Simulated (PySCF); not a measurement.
# NaSnCl₃, a complex of two parts: interaction energy and NMR shifts, part 4 of 4

PySCF 2.14.0. Atoms count from 0, parts from 1. Earlier steps stand in the parts before.

## 20. Nuclear shieldings: PBE0/def2-SVP+pcSseg-1, 2.03 Å

Job settings and geometry (Å):

```
{"job": {"kind": "nmr", "xc": "PBE0", "basis": {"default": "pcSseg-1", "Sn": "def2-SVP"}, "pop": false}, "charge": 0, "multiplicity": 1, "parts": [{"atoms": "0-2", "charge": 0, "multiplicity": 1}, {"atoms": "3-4", "charge": 0, "multiplicity": 1}]}
Cl     0.982931     0.365322     0.685467
Sn    -0.732340     0.811264    -1.130120
Cl    -1.628796     2.706205     0.300936
Na     0.686308     2.696871     0.667290
Cl     0.578351     2.134933    -1.935522
```

Method: GIAO PBE0/pcSseg-1 Sn:def2-SVP NMR shielding, scalar relativity only through core potentials, gas phase.

What it wrote:

```text
coarse grid: 33088 points
cycle   1  E = -1755.0011453700  dE = -2.049e+01  |g| = 2.696e+00  |ddm| = 7.659e+00
cycle   2  E = -1753.1159425357  dE =  1.885e+00  |g| = 3.625e+00  |ddm| = 7.385e+00
cycle   3  E = -1756.7270242598  dE = -3.611e+00  |g| = 2.394e-01  |ddm| = 4.155e+00
cycle   4  E = -1756.7433026827  dE = -1.628e-02  |g| = 1.483e-01  |ddm| = 6.138e-01
cycle   5  E = -1756.7492280879  dE = -5.925e-03  |g| = 1.667e-02  |ddm| = 1.791e-01
cycle   6  E = -1756.7492769170  dE = -4.883e-05  |g| = 5.822e-03  |ddm| = 2.493e-02
cycle   7  E = -1756.7492833880  dE = -6.471e-06  |g| = 1.618e-03  |ddm| = 7.793e-03
final grid: 60600 points
cycle   8  E = -1756.7493865379  dE =  7.454e-08  |g| = 1.818e-03  |ddm| = 4.318e-03
cycle   9  E = -1756.7493863023  dE =  2.356e-07  |g| = 2.071e-03  |ddm| = 4.649e-03
cycle  10  E = -1756.7493873672  dE = -1.065e-06  |g| = 5.346e-05  |ddm| = 2.455e-03
cycle  11  E = -1756.7493873680  dE = -7.603e-10  |g| = 1.144e-05  |ddm| = 8.865e-05
converged SCF energy = -1756.7493873680

GIAO shielding tensors (ppm)
atom      isotropic    diamagn.    paramagn.     s11        s22        s33       span
  0 Cl     775.576    1147.357    -371.781    618.838    669.188   1038.703    419.865
  1 Sn         nan         nan         nan        nan        nan        nan        nan
  2 Cl     775.720    1148.715    -372.995    619.870    668.191   1039.098    419.228
  3 Na     537.096     629.024     -91.928    501.458    536.764    573.065     71.607
  4 Cl     776.116    1148.735    -372.619    678.567    777.449    872.333    193.765
```

It took 20 s on 1 thread of Intel Xeon at 2.50GHz, shared host; peak memory 0.66 GiB.

In short: σ Cl0 776, Cl4 776, Na3 537 ppm (means over like atoms).

## 21. Interaction energy: 5.07 Å

Job settings and geometry (Å):

```
{"job": {"kind": "inter", "xc": "PBE0", "basis": "def2-SVPD", "disp": "d3bj"}, "charge": 0, "multiplicity": 1, "parts": [{"atoms": "0-2", "charge": 0, "multiplicity": 1}, {"atoms": "3-4", "charge": 0, "multiplicity": 1}]}
Cl     0.982931     0.365322     0.685467
Sn    -0.732340     0.811264    -1.130120
Cl    -1.628796     2.706205     0.300936
Na     2.652345     4.682374    -0.540812
Cl     2.544388     4.120436    -3.143624
```

Level: PBE0-D3(BJ)/def2-SVPD interaction energy, counterpoise and uncorrected, gas phase.

What it wrote:

```text
part 1, own basis, geometry of the cluster: E = -1134.2305786991 (as before)

part 2, own basis, geometry of the cluster: E = -622.1087848360 (as before)

part 1, own basis, relaxed alone: E = -1134.2400546609 (as before)

part 2, own basis, relaxed alone: E = -622.1157572290 (as before)

cluster
final grid: 60600 points
cycle   1  E = -1756.3518448096  dE = -1.527e-03  |g| = 3.872e-02  |ddm| = 2.494e-01
cycle   2  E = -1756.3513482034  dE =  4.966e-04  |g| = 5.559e-02  |ddm| = 1.305e-01
cycle   3  E = -1756.3524533251  dE = -1.105e-03  |g| = 5.214e-03  |ddm| = 7.481e-02
cycle   4  E = -1756.3524616869  dE = -8.362e-06  |g| = 7.311e-04  |ddm| = 6.746e-03
cycle   5  E = -1756.3524621154  dE = -4.286e-07  |g| = 2.650e-04  |ddm| = 2.344e-03
cycle   6  E = -1756.3524621632  dE = -4.772e-08  |g| = 6.612e-05  |ddm| = 8.253e-04
cycle   7  E = -1756.3524621653  dE = -2.142e-09  |g| = 1.168e-05  |ddm| = 1.479e-04
cycle   8  E = -1756.3524621654  dE = -8.640e-11  |g| = 3.124e-06  |ddm| = 3.550e-05
converged SCF energy = -1756.3524621654

part 1 in the basis of the cluster
final grid: 60600 points
cycle   1  E = -1134.2308580720  dE = -2.794e-04  |g| = 8.828e-04  |ddm| = 1.107e-01
cycle   2  E = -1134.2308586465  dE = -5.745e-07  |g| = 4.838e-04  |ddm| = 5.696e-03
cycle   3  E = -1134.2308586755  dE = -2.900e-08  |g| = 3.805e-04  |ddm| = 1.106e-03
cycle   4  E = -1134.2308587261  dE = -5.062e-08  |g| = 3.680e-05  |ddm| = 5.440e-04
cycle   5  E = -1134.2308587264  dE = -3.370e-10  |g| = 3.449e-06  |ddm| = 6.295e-05
converged SCF energy = -1134.2308587264

part 2 in the basis of the cluster
final grid: 60600 points
cycle   1  E = -622.1091163622  dE = -3.337e-04  |g| = 9.507e-04  |ddm| = 1.368e-01
cycle   2  E = -622.1091170606  dE = -6.984e-07  |g| = 3.543e-04  |ddm| = 7.827e-03
cycle   3  E = -622.1091170794  dE = -1.878e-08  |g| = 2.651e-04  |ddm| = 9.550e-04
cycle   4  E = -622.1091171008  dE = -2.145e-08  |g| = 1.064e-05  |ddm| = 3.522e-04
cycle   5  E = -622.1091171008  dE = -4.081e-11  |g| = 4.084e-06  |ddm| = 2.153e-05
converged SCF energy = -622.1091171008

Interaction energy (kcal/mol)
  counterpoise       -8.831
  uncorrected        -9.217
  dispersion part    -0.996
  deformation        10.306
  binding             1.475

Decomposition of the uncorrected value (kcal/mol)
  electrostatic      -6.742
  Pauli              -0.134
  orbital            -1.345
  dispersion         -0.996

Charge of each part in the cluster: -0.007 0.007
```

Run time: 17 s. Hardware: 1 thread of Intel Xeon at 2.50GHz, shared host; peak memory 0.54 GiB.

In short: -8.83 kcal/mol with counterpoise, basis-set superposition error 0.39.

## 22. NMR shieldings: PBE0/def2-SVP+pcSseg-1, 5.07 Å

Job settings and geometry (Å):

```
{"job": {"kind": "nmr", "xc": "PBE0", "basis": {"default": "pcSseg-1", "Sn": "def2-SVP"}, "pop": false}, "charge": 0, "multiplicity": 1, "parts": [{"atoms": "0-2", "charge": 0, "multiplicity": 1}, {"atoms": "3-4", "charge": 0, "multiplicity": 1}]}
Cl     0.982931     0.365322     0.685467
Sn    -0.732340     0.811264    -1.130120
Cl    -1.628796     2.706205     0.300936
Na     2.652345     4.682374    -0.540812
Cl     2.544388     4.120436    -3.143624
```

Level: GIAO PBE0/pcSseg-1 Sn:def2-SVP NMR shielding, scalar relativity only through core potentials, gas phase.

What it wrote:

```text
coarse grid: 33088 points
cycle   1  E = -1745.2583494426  dE = -1.140e+01  |g| = 3.243e+00  |ddm| = 8.172e+00
cycle   2  E = -1559.8167937902  dE =  1.854e+02  |g| = 1.057e+01  |ddm| = 3.466e+01
cycle   3  E = -1732.7220028787  dE = -1.729e+02  |g| = 6.194e+00  |ddm| = 2.951e+01
cycle   4  E = -1755.2903896753  dE = -2.257e+01  |g| = 1.704e+00  |ddm| = 9.321e+00
cycle   5  E = -1755.8030965210  dE = -5.127e-01  |g| = 1.623e+00  |ddm| = 3.735e+00
cycle   6  E = -1756.7073690391  dE = -9.043e-01  |g| = 3.235e-01  |ddm| = 2.091e+00
cycle   7  E = -1756.7476484984  dE = -4.028e-02  |g| = 1.072e-01  |ddm| = 6.400e-01
cycle   8  E = -1756.7511169246  dE = -3.468e-03  |g| = 4.148e-02  |ddm| = 2.085e-01
cycle   9  E = -1756.7515449297  dE = -4.280e-04  |g| = 6.360e-03  |ddm| = 5.607e-02
cycle  10  E = -1756.7515545163  dE = -9.587e-06  |g| = 3.267e-03  |ddm| = 1.138e-02
cycle  11  E = -1756.7515574076  dE = -2.891e-06  |g| = 8.909e-04  |ddm| = 4.633e-03
final grid: 60600 points
cycle  12  E = -1756.7516591217  dE =  1.172e-07  |g| = 1.211e-03  |ddm| = 2.690e-03
cycle  13  E = -1756.7516586770  dE =  4.447e-07  |g| = 1.732e-03  |ddm| = 3.442e-03
cycle  14  E = -1756.7516595607  dE = -8.836e-07  |g| = 4.118e-05  |ddm| = 2.004e-03
cycle  15  E = -1756.7516595610  dE = -3.488e-10  |g| = 1.149e-05  |ddm| = 4.824e-05
converged SCF energy = -1756.7516595610

GIAO shielding tensors (ppm)
atom      isotropic    diamagn.    paramagn.     s11        s22        s33       span
  0 Cl     429.029    1148.188    -719.159   -161.522    591.479    857.129   1018.651
  1 Sn         nan         nan         nan        nan        nan        nan        nan
  2 Cl     427.535    1147.522    -719.988   -164.303    588.714    858.194   1022.498
  3 Na     590.052     626.534     -36.482    569.591    571.939    628.626     59.035
  4 Cl    1097.646    1147.863     -50.217   1069.093   1082.640   1141.206     72.113
```

It took 21 s on 1 thread of Intel Xeon at 2.50GHz, shared host; peak memory 0.68 GiB.

In short: σ Cl0 428, Cl4 1098, Na3 590 ppm (means over like atoms).

## 23. Interaction energy: 7.61 Å

Job settings and geometry (Å):

```
{"job": {"kind": "inter", "xc": "PBE0", "basis": "def2-SVPD", "disp": "d3bj"}, "charge": 0, "multiplicity": 1, "parts": [{"atoms": "0-2", "charge": 0, "multiplicity": 1}, {"atoms": "3-4", "charge": 0, "multiplicity": 1}]}
Cl     0.982931     0.365322     0.685467
Sn    -0.732340     0.811264    -1.130120
Cl    -1.628796     2.706205     0.300936
Na     4.290709     6.336960    -1.547564
Cl     4.182752     5.775022    -4.150376
```

Level: PBE0-D3(BJ)/def2-SVPD interaction energy, counterpoise and uncorrected, gas phase.

What it wrote:

```text
part 1, own basis, geometry of the cluster: E = -1134.2305786991 (as before)

part 2, own basis, geometry of the cluster: E = -622.1087848360 (as before)

part 1, own basis, relaxed alone: E = -1134.2400546609 (as before)

part 2, own basis, relaxed alone: E = -622.1157572290 (as before)

cluster
final grid: 60600 points
cycle   1  E = -1756.3425442401  dE = -1.330e-04  |g| = 1.316e-02  |ddm| = 7.796e-02
cycle   2  E = -1756.3424699287  dE =  7.431e-05  |g| = 1.994e-02  |ddm| = 4.446e-02
cycle   3  E = -1756.3426130495  dE = -1.431e-04  |g| = 1.517e-03  |ddm| = 2.618e-02
cycle   4  E = -1756.3426136995  dE = -6.500e-07  |g| = 2.296e-04  |ddm| = 1.810e-03
cycle   5  E = -1756.3426137205  dE = -2.097e-08  |g| = 6.386e-05  |ddm| = 4.022e-04
cycle   6  E = -1756.3426137219  dE = -1.402e-09  |g| = 2.306e-05  |ddm| = 1.275e-04
cycle   7  E = -1756.3426137221  dE = -1.874e-10  |g| = 3.453e-06  |ddm| = 3.506e-05
converged SCF energy = -1756.3426137221

part 1 in the basis of the cluster
final grid: 60600 points
cycle   1  E = -1134.2306257834  dE = -4.700e-05  |g| = 3.226e-04  |ddm| = 5.010e-02
cycle   2  E = -1134.2306259005  dE = -1.171e-07  |g| = 1.229e-04  |ddm| = 2.693e-03
cycle   3  E = -1134.2306258992  dE =  1.358e-09  |g| = 1.395e-04  |ddm| = 3.641e-04
cycle   4  E = -1134.2306259060  dE = -6.766e-09  |g| = 6.114e-06  |ddm| = 1.883e-04
cycle   5  E = -1134.2306259060  dE = -1.410e-11  |g| = 7.970e-07  |ddm| = 9.795e-06
converged SCF energy = -1134.2306259060

part 2 in the basis of the cluster
final grid: 60600 points
cycle   1  E = -622.1088419014  dE = -5.710e-05  |g| = 2.754e-04  |ddm| = 4.009e-02
cycle   2  E = -622.1088419859  dE = -8.451e-08  |g| = 7.478e-05  |ddm| = 1.713e-03
cycle   3  E = -622.1088419864  dE = -5.134e-10  |g| = 6.957e-05  |ddm| = 2.141e-04
cycle   4  E = -622.1088419879  dE = -1.467e-09  |g| = 1.808e-06  |ddm| = 8.794e-05
cycle   5  E = -622.1088419879  dE =  0.000e+00  |g| = 7.824e-07  |ddm| = 3.971e-06
converged SCF energy = -622.1088419879

Interaction energy (kcal/mol)
  counterpoise       -2.079
  uncorrected        -2.145
  dispersion part    -0.105
  deformation        10.306
  binding             8.227

Decomposition of the uncorrected value (kcal/mol)
  electrostatic      -1.904
  Pauli              -0.008
  orbital            -0.127
  dispersion         -0.105

Charge of each part in the cluster: -0.000 0.000
```

Wall time 17 s (1 thread of Intel Xeon at 2.50GHz, shared host); peak memory 0.53 GiB.

In short: -2.08 kcal/mol with counterpoise, basis-set superposition error 0.07.

## 24. Shielding tensors: PBE0/def2-SVP+pcSseg-1, 7.61 Å

Job settings and geometry (Å):

```
{"job": {"kind": "nmr", "xc": "PBE0", "basis": {"default": "pcSseg-1", "Sn": "def2-SVP"}, "pop": false}, "charge": 0, "multiplicity": 1, "parts": [{"atoms": "0-2", "charge": 0, "multiplicity": 1}, {"atoms": "3-4", "charge": 0, "multiplicity": 1}]}
Cl     0.982931     0.365322     0.685467
Sn    -0.732340     0.811264    -1.130120
Cl    -1.628796     2.706205     0.300936
Na     4.290709     6.336960    -1.547564
Cl     4.182752     5.775022    -4.150376
```

With the program's defaults for keys left out, this is: GIAO PBE0/pcSseg-1 Sn:def2-SVP NMR shielding, scalar relativity only through core potentials, gas phase.

What it wrote:

```text
coarse grid: 33088 points
cycle   1  E = -1744.0715713699  dE = -1.021e+01  |g| = 3.243e+00  |ddm| = 8.134e+00
cycle   2  E = -1535.5539667566  dE =  2.085e+02  |g| = 1.053e+01  |ddm| = 3.337e+01
cycle   3  E = -1687.2829207016  dE = -1.517e+02  |g| = 8.731e+00  |ddm| = 2.695e+01
cycle   4  E = -1753.9417914455  dE = -6.666e+01  |g| = 2.040e+00  |ddm| = 1.216e+01
cycle   5  E = -1753.4598794664  dE =  4.819e-01  |g| = 2.444e+00  |ddm| = 4.371e+00
cycle   6  E = -1756.6462997570  dE = -3.186e+00  |g| = 4.802e-01  |ddm| = 3.322e+00
cycle   7  E = -1756.7094222251  dE = -6.312e-02  |g| = 3.504e-01  |ddm| = 1.133e+00
cycle   8  E = -1756.7410368648  dE = -3.161e-02  |g| = 3.795e-02  |ddm| = 4.632e-01
cycle   9  E = -1756.7413330685  dE = -2.962e-04  |g| = 9.088e-03  |ddm| = 5.397e-02
cycle  10  E = -1756.7413609905  dE = -2.792e-05  |g| = 3.038e-03  |ddm| = 1.777e-02
cycle  11  E = -1756.7413628705  dE = -1.880e-06  |g| = 1.334e-03  |ddm| = 3.943e-03
final grid: 60600 points
cycle  12  E = -1756.7414610108  dE =  4.940e-07  |g| = 1.932e-03  |ddm| = 3.854e-03
cycle  13  E = -1756.7414597742  dE =  1.237e-06  |g| = 2.809e-03  |ddm| = 5.468e-03
cycle  14  E = -1756.7414621094  dE = -2.335e-06  |g| = 7.992e-05  |ddm| = 3.264e-03
cycle  15  E = -1756.7414621111  dE = -1.770e-09  |g| = 1.442e-05  |ddm| = 9.905e-05
cycle  16  E = -1756.7414621112  dE = -5.366e-11  |g| = 4.828e-06  |ddm| = 2.197e-05
converged SCF energy = -1756.7414621112

GIAO shielding tensors (ppm)
atom      isotropic    diamagn.    paramagn.     s11        s22        s33       span
  0 Cl     368.921    1147.955    -779.034   -279.885    576.935    809.713   1089.597
  1 Sn         nan         nan         nan        nan        nan        nan        nan
  2 Cl     367.131    1147.340    -780.209   -283.257    573.883    810.767   1094.025
  3 Na     589.306     626.666     -37.361    568.978    569.857    629.082     60.105
  4 Cl    1129.334    1147.870     -18.536   1118.719   1118.881   1150.401     31.682
```

It took 21 s on 1 thread of Intel Xeon at 2.50GHz, shared host; peak memory 0.66 GiB.

In short: σ Cl0 368, Cl4 1129, Na3 589 ppm (means over like atoms).

## 25. Energy against distance

Energies in kcal/mol, with wall time:

| distance | counterpoise | BSSE | electrostatic | Pauli | orbital | dispersion | time |
| --- | --- | --- | --- | --- | --- | --- | --- |
| 2.03 Å | -7.07 | 2.75 | -293.2 | 436.6 | -150.5 | -2.78 | 24 s |
| 2.16 Å | -35.49 | 2.59 | -222.0 | 308.5 | -121.9 | -2.75 | 24 s |
| 2.28 Å | -51.07 | 2.42 | -169.5 | 218.0 | -99.26 | -2.71 | 23 s |
| 2.41 Å | -58.39 | 2.25 | -131.0 | 154.2 | -81.19 | -2.67 | 23 s |
| 2.54 Å | -60.49 | 2.07 | -102.6 | 109.3 | -66.62 | -2.63 | 34 s |
| 2.66 Å | -59.40 | 1.89 | -81.67 | 77.77 | -54.78 | -2.61 | 22 s |
| 2.79 Å | -56.47 | 1.72 | -66.00 | 55.57 | -45.11 | -2.64 | 25 s |
| 3.17 Å | -43.67 | 1.31 | -37.88 | 20.72 | -25.26 | -2.56 | 23 s |
| 3.81 Å | -25.21 | 0.89 | -18.37 | 3.86 | -9.37 | -2.22 | 20 s |
| 5.07 Å | -8.83 | 0.39 | -6.74 | -0.13 | -1.35 | -1.00 | 17 s |
| 7.61 Å | -2.08 | 0.07 | -1.90 | -0.01 | -0.13 | -0.11 | 17 s |

## 26. Outcome

The summary covers parts 1 to 4.

| quantity | value |
| --- | --- |
| point group | C3v |
| rotational constants (main isotopes) | 1.16, 1.05, 1.05 GHz |
| shieldings of Cl, Na (PBE0/def2-SVP+pcSseg-1, a mean where the table joins atoms) | Cl0 769.6, Na3 570.6 ppm |
| lowest point of the scan | -60.49 kcal/mol at 2.54 Å |

What this shows: Over 11 steps the energy fell by 0.106 eV; of the close pairs, Sn1–Na3 changed most, 3.034 to 3.242 Å. Spectra in the summary belong to the point at 2.54 Å. At PBE0/def2-SVP+pcSseg-1: The largest span, 407 ppm, is at Cl0, Cl2, Cl4, where the paramagnetic term is -378 ppm. Along the rigid scan the energy is lowest at Sn1···Cl4 = 2.54 Å (-60.49 kcal/mol), and -2.08 remains at 7.61 Å. Outside the core-level steps, atoms from Rb on carry core potentials, lighter ones are non-relativistic, and spin-orbit coupling is left out. Spin-orbit coupling is left out, which matters for shieldings and couplings at and beside the heavy atoms.
